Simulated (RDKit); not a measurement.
**SiNH5S2 (SMILES N[SiH](S)S) at 3 levels**

Aim: a comparison of 3 runs (MMFF94, UFF, extended Hückel) of SiNH5S2. Input form: a Python script.

The results are computed with RDKit 2026.09.1.

## (1) The structure to begin with

The species is SiNH5S2 (9 atoms), meant as a singlet with charge 0. As SMILES, `N[SiH](S)S`. The coordinates come from a GFN2-xTB relaxation. This is one conformer, not always the lowest.

Bond lengths: N1–Si2 1.709 Å, Si2–S3 2.154 Å, Si2–S4 2.152 Å, N1–H5 1.007 Å, N1–H6 1.007 Å, Si2–H7 1.454 Å, S3–H8 1.324 Å, S4–H9 1.324 Å. Some angles: N1–Si2–S3 103.0°, N1–Si2–S4 107.5°, S3–Si2–S4 113.4°, N1–Si2–H7 120.6°, S3–Si2–H7 108.8°, S4–Si2–H7 103.8°, Si2–N1–H5 119.8°, Si2–N1–H6 120.3°, Si2–S3–H8 96.4°, Si2–S4–H9 96.2°.

## (2) A single-point energy at MMFF94 (run 1)

Input file mol.sdf:

```

     RDKit          3D

  9  8  0  0  0  0  0  0  0  0999 V2000
   -0.3191    0.9092   -1.1377 N   0  0  0  0  0  0  0  0  0  0  0  0
    0.5026    0.0037    0.0562 Si  0  0  0  0  0  4  0  0  0  0  0  0
   -0.0608   -2.0237   -0.4020 S   0  0  0  0  0  0  0  0  0  0  0  0
   -0.2013    0.6731    1.9763 S   0  0  0  0  0  0  0  0  0  0  0  0
   -0.3586    0.5699   -2.0846 H   0  0  0  0  0  0  0  0  0  0  0  0
   -0.3075    1.9154   -1.1087 H   0  0  0  0  0  0  0  0  0  0  0  0
    1.9498    0.0734    0.1737 H   0  0  0  0  0  0  0  0  0  0  0  0
    0.2768   -2.5386    0.7697 H   0  0  0  0  0  0  0  0  0  0  0  0
   -1.4818    0.4177    1.7570 H   0  0  0  0  0  0  0  0  0  0  0  0
  2  1  1  0
  3  2  1  0
  4  2  1  0
  5  1  1  0
  6  1  1  0
  7  2  1  0
  8  3  1  0
  9  4  1  0
M  END
$$$$
```

Input file run.py:

```python
# MMFF94 energy with RDKit
import json
import numpy as np
from rdkit import Chem
from rdkit.Chem import AllChem

m = Chem.MolFromMolFile("mol.sdf", removeHs=False)
symbols = [a.GetSymbol() for a in m.GetAtoms()]
start = m.GetConformer().GetPositions().copy()

props = AllChem.MMFFGetMoleculeProperties(m, mmffVariant="MMFF94")
ff = AllChem.MMFFGetMoleculeForceField(m, props)
e = ff.CalcEnergy()
g = np.array(ff.CalcGrad()).reshape(-1, 3)
print(f"MMFF94 energy {e:.5f} kcal/mol, gradient norm {np.linalg.norm(g):.4f} kcal/mol/angstrom")
print("atom  type  charge   gradient")
for i, a in enumerate(symbols):
    print(f"{a:<2}{i + 1:<3} {props.GetMMFFAtomType(i):4d} {props.GetMMFFPartialCharge(i):8.4f}  " + " ".join(f"{c:9.4f}" for c in g[i]))
names = ["Bond", "Angle", "StretchBend", "Oop", "Torsion", "VdW", "Ele"]
terms = []
for name in names:
    for other in names:
        getattr(props, f"SetMMFF{other}Term")(other == name)
    terms.append(AllChem.MMFFGetMoleculeForceField(m, props).CalcEnergy())
    print(f"{name:<12} {terms[-1]:11.5f} kcal/mol")
json.dump(dict(symbols=symbols, start=start.tolist(), energy=e, gradient=g.tolist(), charges_other=[props.GetMMFFPartialCharge(i) for i in range(len(symbols))], atom_types=[str(props.GetMMFFAtomType(i)) for i in range(len(symbols))], energy_term_names=names, energy_terms=terms), open("results.json", "w"))
```

The run is started by

```
$ python run.py
```

What it wrote:

```text
MMFF94 energy -77.22766 kcal/mol, gradient norm 50.2078 kcal/mol/angstrom
atom  type  charge   gradient
N 1      8  -1.0670    -2.0959   11.3111  -26.0465
Si2     19   1.2070    24.1327   -6.4717   13.6746
S 3     15  -0.5100     2.5116  -12.0970    1.1761
S 4     15  -0.5100    -6.0504    4.5543    8.4206
H 5     23   0.3600    -7.7557    7.1597    3.4563
H 6     23   0.3600    -8.0910   -4.5442   -5.0465
H 7      5  -0.2000    -8.3178   -4.9202   10.3138
H 8     71   0.1800    -3.1507    3.0760   -8.5982
H 9     71   0.1800     8.8171    1.9320    2.6499
Bond             0.52956 kcal/mol
Angle            4.37527 kcal/mol
StretchBend      0.02849 kcal/mol
Oop              0.00000 kcal/mol
Torsion          0.28386 kcal/mol
VdW             -0.14577 kcal/mol
Ele            -82.29907 kcal/mol
```

Wall time 0.14 s (1 thread of Intel Xeon 6975P-C (Granite Rapids), shared host).

## (3) A single-point energy at UFF (run 2)

Input file mol.xyz:

```xyz
9

N     -0.319130     0.909150    -1.137670
Si     0.502590     0.003700     0.056250
S     -0.060830    -2.023730    -0.401980
S     -0.201300     0.673070     1.976330
H     -0.358640     0.569930    -2.084570
H     -0.307540     1.915360    -1.108710
H      1.949760     0.073430     0.173670
H      0.276850    -2.538580     0.769660
H     -1.481770     0.417670     1.757010
```

Input file ff.py:

```python
# UFF energy with RDKit
import json
import numpy as np
from rdkit import Chem
from rdkit.Chem import AllChem
from rdkit.Chem import rdDetermineBonds

mol = Chem.MolFromXYZFile("mol.xyz")
rdDetermineBonds.DetermineBonds(mol, charge=0)
print("perceived SMILES:", Chem.MolToSmiles(Chem.RemoveHs(mol)))
symbols = [a.GetSymbol() for a in mol.GetAtoms()]
start = mol.GetConformer().GetPositions().copy()

ff = AllChem.UFFGetMoleculeForceField(mol)
e = ff.CalcEnergy()
g = np.array(ff.CalcGrad()).reshape(-1, 3)
print(f"UFF energy {e:.5f} kcal/mol, gradient norm {np.linalg.norm(g):.4f} kcal/mol/angstrom")
json.dump(dict(symbols=symbols, start=start.tolist(), energy=e, gradient=g.tolist()), open("results.json", "w"))
```

The run is started by

```
$ python ff.py
```

What it wrote:

```text
perceived SMILES: N[SiH](S)S
UFF energy 16.06485 kcal/mol, gradient norm 120.6096 kcal/mol/angstrom
```

Wall time 0.14 s (1 thread of Intel Xeon 6975P-C (Granite Rapids), shared host).

## (4) Energy and one-electron properties at extended Hückel (run 3)

mol.xyz is that of step 3.

Input file job.py:

```python
# eht eht with RDKit
import json
import numpy as np
from rdkit import Chem
from rdkit.Chem import AllChem
from rdkit.Chem import rdDetermineBonds
from rdkit.Chem import rdEHTTools

mol = Chem.MolFromXYZFile("mol.xyz")
symbols = [a.GetSymbol() for a in mol.GetAtoms()]
start = mol.GetConformer().GetPositions().copy()

ok, res = rdEHTTools.RunMol(mol, keepOverlapAndHamiltonianMatrices=True)
if not ok:
    raise RuntimeError("the extended Hueckel run failed")
eps = np.array(res.GetOrbitalEnergies())
nel = res.numElectrons
homo = (nel + 1) // 2 - 1
print(f"{res.numOrbitals} orbitals, {nel} valence electrons, sum of one-electron energies {res.totalEnergy:.4f} eV")
for i in range(max(0, homo - 8), min(len(eps), homo + 6)):
    print(f"{i + 1:4d} {eps[i]:10.4f} eV", "(HOMO)" if i == homo else "(LUMO)" if i == homo + 1 else "")
q = np.array(res.GetAtomicCharges())
print("Mulliken charges:", " ".join(f"{a}{i + 1}={c:+.3f}" for i, (a, c) in enumerate(zip(symbols, q))))
op = res.GetReducedOverlapPopulationMatrix()
pairs = [(k, i, op[i * (i + 1) // 2 + k]) for i in range(len(symbols)) for k in range(i) if abs(op[i * (i + 1) // 2 + k]) > 0.1]
print("reduced overlap populations above 0.1")
for k, i, p in pairs:
    print(f"  {symbols[k]}{k + 1}-{symbols[i]}{i + 1} {p:7.3f}")
json.dump(dict(symbols=symbols, start=start.tolist(), energy=res.totalEnergy * 23.060548, homo=eps[homo], lumo=eps[homo + 1] if homo + 1 < len(eps) else None, orbital_energies=eps.round(4).tolist(), charges_mulliken=q.tolist(), bond_orders=[[k + 1, i + 1, round(p, 4)] for k, i, p in pairs], nel=nel), open("results.json", "w"))
```

The run is started by

```
$ python job.py
```

What it wrote:

```text
21 orbitals, 26 valence electrons, sum of one-electron energies -419.8313 eV
   5   -16.6084 eV
   6   -15.3127 eV
   7   -14.1576 eV
   8   -13.9329 eV
   9   -13.3563 eV
  10   -12.2779 eV
  11   -11.5213 eV
  12   -10.9837 eV
  13   -10.8288 eV (HOMO)
  14     0.4521 eV (LUMO)
  15     1.5672 eV
  16     3.0065 eV
  17     5.6608 eV
  18     8.4778 eV
Mulliken charges: N1=-0.942 Si2=+1.251 S3=-0.251 S4=-0.250 H5=+0.240 H6=+0.239 H7=-0.243 H8=-0.022 H9=-0.022
reduced overlap populations above 0.1
  N1-Si2   0.604
  Si2-S3   0.717
  Si2-S4   0.717
  N1-H5   0.726
  N1-H6   0.726
  Si2-H7   0.722
  S3-H8   0.730
  S4-H9   0.729
```

Wall time 0.14 s (1 thread of Intel Xeon 6975P-C (Granite Rapids), shared host).

Atomic charges (e):

| atom | Mulliken |
| --- | --- |
| N1 | -0.942 |
| Si2 | +1.251 |
| S3 | -0.251 |
| S4 | -0.250 |
| H5 | +0.240 |
| H6 | +0.239 |
| H7 | -0.243 |
| H8 | -0.022 |
| H9 | -0.022 |

## (5) The series

| run | level | task | energy (Eh) | largest force (eV/Å) | wall time |
| --- | --- | --- | --- | --- | --- |
| 1 | MMFF94 | energy | -0.123070 | 1.235 | 0.14 s |
| 2 | UFF | energy | 0.025601 | 2.345 | 0.14 s |
| 3 | extended Hückel | properties | -15.428515 | – | 0.14 s |

## (6) Summary of results

| quantity | value |
| --- | --- |
| run 3: sum of orbital energies | -15.42852 Eh |
| run 3: HOMO energy | -10.83 eV |
| run 3: LUMO energy | 0.45 eV |
| run 3: HOMO–LUMO gap | 11.28 eV |

What this shows: Force-field and semi-empirical energies have zeros of their own, so their totals don't compare. All runs together took 0.42 s, the longest 0.14 s.
